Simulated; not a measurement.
BiS:

```
CELL_PARAMETERS angstrom
4.00294 0.00000 0.00000
0.00000 4.00294 0.00000
0.00000 0.00000 4.00294
ATOMIC_POSITIONS crystal
Bi 0.50000 0.50000 0.50000
S 0.00000 0.00000 0.00000
```

The cell was built by a generator and needn't be a form met in nature.

* Program: an electronic-structure code
* Task: relaxation of cell and atoms
* Functional: revPBE
* Potentials or basis: built-in PAW
* Cutoff: 420 eV (not typed: the program's choice for these potentials)
* k mesh: 7 × 7 × 7
* Occupations: fermi-dirac, width 0.05 eV
* Spin: no spin polarisation

At the start: volume 32.07 Å³/atom.

Q: Where does the relaxation end?

A: It ends after 6 steps and the volume is 23.70 Å³/atom (-26.1 %); space group Pm-3m (No. 221, to 0.05 Å).

Step by step:
```tsv
step	energy change (eV)	largest force (eV/Å)	volume (Å³)
1	0.0000	0.0000	64.14
2	-0.4992	0.0000	55.21
3	-0.7036	0.0000	47.15
4	-0.7039	0.0000	47.48
5	-0.7039	0.0000	47.41
6	-0.7023	0.0000	47.41
```

Final structure:
```cif
data_structure
_symmetry_space_group_name_H-M 'P 1'
_symmetry_Int_Tables_number 1
_cell_length_a 3.6192
_cell_length_b 3.6192
_cell_length_c 3.6192
_cell_angle_alpha 90.000
_cell_angle_beta 90.000
_cell_angle_gamma 90.000
_cell_volume 47.41
loop_
_atom_site_label
_atom_site_type_symbol
_atom_site_fract_x
_atom_site_fract_y
_atom_site_fract_z
_atom_site_occupancy
Bi1 Bi 0.50000 0.50000 0.50000 1
S1 S 0.00000 0.00000 0.00000 1
```

Caveat: the volume moved by over 15 %; the plane-wave basis is chosen anew once the cell has moved, so the energies of steps on either side of that aren't comparable; the PAW data sets come from PBE, with cores solved anew for the run's functional, which leaves a small shift of forces and pressure.

Cost: the revPBE cell relaxation behind this (2 atoms in its input) took 5.1 s of wall time on 2 threads of Arm Neoverse V1, with a peak memory of 0.32 GiB. Launch command: `dft run input.yaml --threads 2 --pin off --max-ram 5632MiB --backend cpu --events-out ev --progress --plain --runs-dir out`. The host was shared, and the program was a development build.
